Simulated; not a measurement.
# C4H12N2 (SMILES CC(C)(N)CN): BLYP/6-31G(d) (spherical functions)

What is the electronic atomisation energy of C4H12N2 at BLYP/6-31G* (spherical functions)? 

The calculation is run with an electronic-structure code.

21 further runs of the same task are left out: 21 set aside as unsound or not needed. Runs told in other sessions of the task aren't counted.

**1. Starting point**

The species is C4H12N2 (18 atoms), meant as a singlet with charge 0. As SMILES, `CC(C)(N)CN`. The coordinates come from a PBE0-D4/def2-TZVP relaxation. This is one conformer, not always the lowest.

Some bond lengths: C1–C2 1.521 Å, C2–C3 1.526 Å, C2–N4 1.464 Å, C2–C5 1.539 Å, C5–N6 1.446 Å, C1–H7 1.091 Å, C1–H8 1.094 Å, C1–H9 1.093 Å, C3–H10 1.094 Å, C3–H11 1.094 Å, C3–H12 1.094 Å, N4–H13 1.014 Å, N4–H14 1.013 Å, C5–H15 1.098 Å, C5–H16 1.094 Å, N6–H17 1.012 Å. Some angles: C1–C2–C3 109.9°, C1–C2–N4 107.8°, C1–C2–C5 110.9°, C3–C2–N4 112.7°, C3–C2–C5 108.7°, N4–C2–C5 106.8°, C2–C5–N6 116.5°, C2–C1–H7 110.9°, C2–C1–H8 110.7°, C2–C1–H9 110.9°.

**2. A single-point energy at BLYP/6-31G(d) (spherical functions)**

The input, job.yaml:

```yaml
crystal:
  periodic: [false, false, false]
  atoms:
    - symbol: C
      position_ang: [0.301270, -1.355490, 0.576760]
    - symbol: C
      position_ang: [0.161200, -0.068200, -0.220300]
    - symbol: C
      position_ang: [1.533350, 0.400300, -0.697460]
    - symbol: N
      position_ang: [-0.763140, -0.324680, -1.326430]
    - symbol: C
      position_ang: [-0.469870, 1.043080, 0.637610]
    - symbol: "N"
      position_ang: [-1.790700, 0.780650, 1.164300]
    - symbol: H
      position_ang: [-0.674710, -1.717820, 0.904560]
    - symbol: H
      position_ang: [0.762010, -2.139460, -0.031720]
    - symbol: H
      position_ang: [0.933180, -1.203010, 1.455020]
    - symbol: H
      position_ang: [2.209070, 0.588530, 0.142120]
    - symbol: H
      position_ang: [1.998060, -0.351650, -1.341370]
    - symbol: H
      position_ang: [1.446640, 1.328390, -1.270830]
    - symbol: H
      position_ang: [-0.761280, 0.458290, -1.971340]
    - symbol: H
      position_ang: [-0.469550, -1.138890, -1.853300]
    - symbol: H
      position_ang: [-0.519110, 1.947970, 0.017280]
    - symbol: H
      position_ang: [0.204060, 1.280450, 1.466690]
    - symbol: H
      position_ang: [-1.747850, 0.108200, 1.919160]
    - symbol: H
      position_ang: [-2.352570, 0.363330, 0.429290]
basis:
  gaussian:
    orbitals: 6-31G_st_-spherical.json
hamiltonian:
  xc: {name: BLYP}
accuracy: high
output: {orbitals: {seedname: orbitals}}
```

The basis set 6-31G* is read from a file made from the Basis Set Exchange's data (not shown).

Launch:

```sh
dft run job.yaml --threads 1 --pin off --max-ram 3480MiB --events-out events.jsonl --progress --plain --runs-dir runs
```

Log:

```text
Warning: RAYON_NUM_THREADS=1 ignored (pool sized by the plan → 1); use --threads N
Functional definition: BLYP
  name "BLYP"
  parameter beta = 0.0042
  parameter a = 0.04918
  parameter b = 0.132
  parameter c = 0.2533
  parameter d = 0.349
  exchange = b88_x(beta = beta)
  correlation = lyp_c(a = a, b = b, c = c, d = d)
2838 factors; integrals over basis functions are off by at most 3.5e-9 eV
mean field evaluation 1: about -7300.1394 eV, gradient 9.2e1 eV
mean field evaluation 2: about -7268.3461 eV, gradient 1.4e2 eV
mean field evaluation 4: about -7319.0854 eV, gradient 8.9e0 eV
mean field evaluation 8: about -7319.2489 eV, gradient 1.7e-1 eV
mean field evaluation 16: about -7319.2490 eV, gradient 3.3e-5 eV
mean field -7319.24895940 eV, -268.9774380927 hartree, gradient 2.0e-8 eV, S^2 0.000000; 0 other end points of the search recorded, 0 dependent functions left out
reference -7319.24901360 eV, -268.9774400848 hartree; 25, 25 occupied and 83, 83 virtual orbitals, 2838 factors
Total energy: -7319.24901360 eV, -268.9774400848 hartree
```

It took 14 s on 1 thread of Arm Neoverse V2, shared host; peak memory 0.38 GiB.

**3. The C atom at the same level**

The input, input.yaml:

```yaml
basis:
  gaussian: {orbitals: 6-31G_st_-spherical.json}
crystal:
  periodic: [false, false, false]
  atoms:
    - {symbol: C, position_ang: [0.000000, 0.000000, 0.000000]}
magnetization: {spin_polarized: true, initial_magnetization: 2}
hamiltonian: {xc: {name: BLYP}}
accuracy: high
```

The basis set 6-31G* is read from a file made from the Basis Set Exchange's data (not shown).

Run the same way, it converges to -37.82999 Eh (log not shown).

**4. The H atom**

The input, in.yaml:

```yaml
crystal:
  periodic: [false, false, false]
  atoms:
    - {symbol: H, position_ang: [0.000000, 0.000000, 0.000000]}
basis:
  gaussian:
    orbitals: "6-31G*"
total_charge: 0
magnetization:
  spin_polarized: true
  initial_magnetization: 1
hamiltonian:
  xc: {name: BLYP}
accuracy: high
```

Launch:

```sh
dft run in.yaml --threads 1 --pin off --max-ram 3480MiB --events-out events.jsonl --progress --plain --runs-dir runs
```

Log:

```text
Warning: RAYON_NUM_THREADS=1 ignored (pool sized by the plan → 1); use --threads N
Functional definition: BLYP
  name "BLYP"
  parameter beta = 0.0042
  parameter a = 0.04918
  parameter b = 0.132
  parameter c = 0.2533
  parameter d = 0.349
  exchange = b88_x(beta = beta)
  correlation = lyp_c(a = a, b = b, c = c, d = d)
3 factors; integrals over basis functions are off by at most 5.4e-10 eV
mean field evaluation 1: about -13.4819 eV, gradient 3.0e-1 eV
mean field evaluation 2: about -13.4827 eV, gradient 2.5e-2 eV
mean field evaluation 4: about -13.4818 eV, gradient 4.7e-6 eV
mean field evaluation 8: about -13.4818 eV, gradient 4.2e-8 eV
mean field -13.48175429 eV, -0.4954453319 hartree, gradient 4.2e-8 eV, S^2 0.750000; 0 other end points of the search recorded, 0 dependent functions left out
reference -13.48177882 eV, -0.4954462333 hartree; 1, 0 occupied and 1, 2 virtual orbitals, 3 factors
Total energy: -13.48177882 eV, -0.4954462333 hartree
```

Run time: 0.08 s. Hardware: 1 thread of Arm Neoverse V2, shared host.

**5. The N atom, same level**

The input, molecule.yaml:

```yaml
crystal:
  periodic: [false, false, false]
  atoms:
    - {symbol: "N", position_ang: [0.000000, 0.000000, 0.000000]}
basis:
  gaussian: {orbitals: 6-31G_st_-spherical.json}
magnetization: {spin_polarized: true, initial_magnetization: 3}
hamiltonian: {xc: {name: BLYP}}
accuracy: high
```

The basis set 6-31G* is read from a file made from the Basis Set Exchange's data (not shown).

Run the same way, it converges to -54.56637 Eh (log not shown).

**6. What came out**

Level: BLYP/6-31G* (spherical functions).

| quantity | value |
| --- | --- |
| molecule: total energy | -268.97744 Eh |
| molecule: HOMO energy | -4.50 eV |
| molecule: LUMO energy | 1.20 eV |
| molecule: HOMO–LUMO gap | 5.70 eV |
| C atom: total energy | -37.82999 Eh |
| C atom: ⟨S²⟩ | 2.002 |
| H atom: total energy | -0.49545 Eh |
| H atom: ⟨S²⟩ | 0.750 |
| N atom: total energy | -54.56637 Eh |
| N atom: ⟨S²⟩ | 3.752 |
| electronic atomisation energy | 70.189 eV |

Taking the molecule apart into free atoms costs 70.19 eV (6772 kJ/mol), before zero-point energy and without spin-orbit coupling.
